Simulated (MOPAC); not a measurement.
# CH4ClFSeSi (SMILES C[Si](F)(Cl)[SeH]): PM6-D3H4

Aim: the vertical ionisation energy of CH4ClFSeSi at PM6-D3H4, from 2 runs. 

The results are computed with MOPAC 23.2.5.

1 further run of the same task is left out (set aside as unsound or not needed).

## 1. Starting point

The species is CH4ClFSeSi (9 atoms), meant as a singlet with charge 0. As SMILES, `C[Si](F)(Cl)[SeH]`. Geometry: optimised at PM6-D3H4. This is one conformer, not always the lowest.

Bond lengths: C1–Si2 1.838 Å, Si2–F3 1.593 Å, Si2–Cl4 2.014 Å, Si2–Se5 2.181 Å, C1–H6 1.124 Å, C1–H7 1.117 Å, C1–H8 1.121 Å, Se5–H9 1.482 Å. Some angles: C1–Si2–F3 104.9°, C1–Si2–Cl4 108.9°, C1–Si2–Se5 115.6°, F3–Si2–Cl4 104.3°, F3–Si2–Se5 109.1°, Cl4–Si2–Se5 113.2°, Si2–C1–H6 108.2°, Si2–C1–H7 112.8°, Si2–C1–H8 109.4°, Si2–Se5–H9 82.7°.

## 2. Vibrational wavenumbers at PM6-D3H4

File mol.mop:

```
FORCE THERMO PM6-D3H4 AUX(PRECISION=6) T=10M THREADS=1
CH4ClFSeSi
C[Si](F)(Cl)[SeH]
C -0.724574 1 -0.895144 1 -0.107358 1
Si 0.656450 1 0.306513 1 -0.271611 1
F 1.846529 1 -0.316475 1 0.584495 1
Cl 1.335003 1 0.265583 1 -2.167313 1
Se 0.239373 1 2.323369 1 0.446620 1
H -0.377835 1 -1.884561 1 -0.512393 1
H -1.045503 1 -1.044409 1 0.952097 1
H -1.597949 1 -0.544594 1 -0.715774 1
H -0.054198 1 1.608165 1 1.711557 1
```

On the command line:

```sh
$ mopac mol.mop
```

mol.out:

```text
MOPAC v23.2.5
PM6-D3H4 CALCULATION RESULTS
[...]
           Empirical Formula: C H4 Si F Cl Se  =     9 atoms
      MOLECULAR POINT GROUP   :   C1
[...]
 DIPOLE           X         Y         Z       TOTAL
 POINT-CHG.    -1.229    -1.574    -2.091     2.892
 HYBRID        -0.661     0.893     0.222     1.133
 SUM           -1.890    -0.681    -1.869     2.744
          GRADIENT NORM =   0.04176
[...]
          ZERO POINT ENERGY      28.825 KCAL/MOL
[...]
 FREQUENCY           107.10         C 1 -- H 7         +29.4% (286.1%)     12.0%
[...]
 FREQUENCY           128.08         C 1 -- H 6         +18.2% (180.7%)     64.4%
[...]
 FREQUENCY          2433.71         Se5 -- H 9        +100.0% (100.0%)     99.9%
[...]
 FREQUENCY          2637.52         C 1 -- H 6         +66.7% ( 84.7%)     99.5%
[...]
 FREQUENCY          2649.15         C 1 -- H 7         +51.1% ( 74.1%)     98.4%
[...]
 FREQUENCY          2809.07         C 1 -- H 7         +37.2% ( 57.4%)     98.4%
[...]
   TEMP. (K)   PARTITION FUNCTION   H.O.F.    ENTHALPY  HEAT CAPACITY ENTROPY
                                   KCAL/MOL   CAL/MOLE    CAL/K/MOL  CAL/K/MOL
 298.00  VIB.     0.9652D+02                  3342.2221    20.2479    20.2966
         ROT.     0.4647D+06                   888.2803     2.9808    28.9122
         INT.     0.4486D+08                  4230.5024    23.2288    49.2088
         TRA.     0.2287D+28                  1480.4672     4.9680    41.4268
         TOT.                     -157.955    5710.9695    28.1968    90.6357
 200.00  VIB.     0.1434D+02                  1575.0426    15.5706    13.1677
         ROT.     0.2555D+06                   596.1613     2.9808    27.7235
[...]
           FORCE CONSTANT IN CARTESIAN COORDINATES (Millidynes/A)
    ATOM   CHEMICAL       X               Y               Z
   NUMBER   SYMBOL  FORCE CONSTANT  FORCE CONSTANT  FORCE CONSTANT
      1       C        5.769475        5.627830        5.498580
      2      Si        5.059338        4.900744        3.680684
      3       F        0.605051        3.479723        0.395284
      4      Cl        0.438224        0.563747        2.056313
      5      Se        1.746881        2.332390        2.237156
      6       H        0.844297        1.371839        2.910411
      7       H        1.032785        1.325852        2.820545
      8       H        0.895882        3.660929        0.591876
      9       H        1.018003        1.497448        1.181215
[...]
 * JOB ENDED NORMALLY *
[...]
```

Run time: 0.44 s. Hardware: 1 thread of Arm Neoverse N1, shared host.

## 3. The doublet cation: a single-point energy at PM6-D3H4

File run.mop:

```
PM6-D3H4 CHARGE=1 UHF 1SCF DISP AUX(PRECISION=6) T=10M THREADS=1
job CH4ClFSeSi

C     -0.724574 +1    -0.895144 +1    -0.107358 +1
Si     0.656450 +1     0.306513 +1    -0.271611 +1
F      1.846529 +1    -0.316475 +1     0.584495 +1
Cl     1.335003 +1     0.265583 +1    -2.167313 +1
Se     0.239373 +1     2.323369 +1     0.446620 +1
H     -0.377835 +1    -1.884561 +1    -0.512393 +1
H     -1.045503 +1    -1.044409 +1     0.952097 +1
H     -1.597949 +1    -0.544594 +1    -0.715774 +1
H     -0.054198 +1     1.608165 +1     1.711557 +1
```

On the command line:

```sh
$ mopac run.mop
```

run.out:

```text
MOPAC v23.2.5
PM6-D3H4 CALCULATION RESULTS
[...]
           Empirical Formula: C H4 Si F Cl Se  =     9 atoms
      MOLECULAR POINT GROUP   :   C1
[...]
     SCF FIELD WAS ACHIEVED
[...]
                              SUM =         51.30102 KCAL/MOL = FINAL HEAT OF FORMATION
          TOTAL ENERGY            =      -1112.47276 EV
          ELECTRONIC ENERGY       =      -3089.77234 EV
          CORE-CORE REPULSION     =       1977.29958 EV
          COSMO AREA              =        140.93 SQUARE ANGSTROMS
          COSMO VOLUME            =        136.89 CUBIC ANGSTROMS
          IONIZATION POTENTIAL    =         14.939217 EV
          ALPHA SOMO LUMO (EV)    =        -15.079 -5.441
          BETA  SOMO LUMO (EV)    =        -14.939 -8.807
          NO. OF ALPHA ELECTRONS  =         16
          NO. OF BETA  ELECTRONS  =         15
          MOLECULAR WEIGHT        =        177.5395         POINT GROUP:  C1
[...]
                             CARTESIAN COORDINATES
   1    C       -0.724574000    -0.895144000    -0.107358000
   2   Si        0.656450000     0.306513000    -0.271611000
   3    F        1.846529000    -0.316475000     0.584495000
   4   Cl        1.335003000     0.265583000    -2.167313000
   5   Se        0.239373000     2.323369000     0.446620000
   6    H       -0.377835000    -1.884561000    -0.512393000
   7    H       -1.045503000    -1.044409000     0.952097000
   8    H       -1.597949000    -0.544594000    -0.715774000
   9    H       -0.054198000     1.608165000     1.711557000
           Empirical Formula: C H4 Si F Cl Se  =     9 atoms
      MOLECULAR POINT GROUP   :   C1
[...]
              NET ATOMIC CHARGES AND DIPOLE CONTRIBUTIONS
  ATOM NO.   TYPE          CHARGE      No. of ELECS.   s-Pop       p-Pop       d-Pop
    1          C          -0.771339        4.7713     1.09702     3.67432
    2         Si           0.730183        3.2698     1.01133     1.23022     1.02827
    3          F          -0.305282        7.3053     1.93285     5.37243
    4         Cl          -0.073060        7.0731     1.99322     5.07709     0.00275
    5         Se           0.611271        5.3887     1.98909     3.39964
    6          H           0.245812        0.7542     0.75419
    7          H           0.209675        0.7903     0.79033
    8          H           0.212341        0.7877     0.78766
    9          H           0.140400        0.8596     0.85960
 DIPOLE           X         Y         Z       TOTAL
 POINT-CHG.    -3.572     3.890     2.464     5.828
 HYBRID        -0.015    -0.675     0.646     0.935
 SUM           -3.587     3.214     3.110     5.734
[...]
                    (S**2)  =    0.757124
[...]
 * JOB ENDED NORMALLY *
[...]
```

Wall time 0.06 s (1 thread of Arm Neoverse N1, shared host).

## 4. What came out

Level: PM6-D3H4.

| quantity | value |
| --- | --- |
| run 2, PM6-D3H4: heat of formation | -158.0 kcal/mol |
| run 2, PM6-D3H4: lowest harmonic wavenumber | 107 cm⁻¹ |
| run 2, PM6-D3H4: highest harmonic wavenumber | 2809 cm⁻¹ |
| run 2, PM6-D3H4: zero-point energy | 120.6 kJ/mol |
| doublet cation: total energy | -40.88262 Eh |
| doublet cation: HOMO energy (over α and β) | -14.94 eV |
| doublet cation: LUMO energy (over α and β) | -8.81 eV |
| doublet cation: dispersion energy | -4.01 kJ/mol |
| doublet cation: heat of formation | 51.3 kcal/mol |
| doublet cation: ⟨S²⟩ | 0.757 |
| vertical ionisation energy (to the doublet cation) | 9.074 eV |

What this shows: Removing an electron at fixed nuclei costs 9.07 eV (876 kJ/mol). All 21 modes (run 2, PM6-D3H4) are real, so the shape is a minimum at this level.
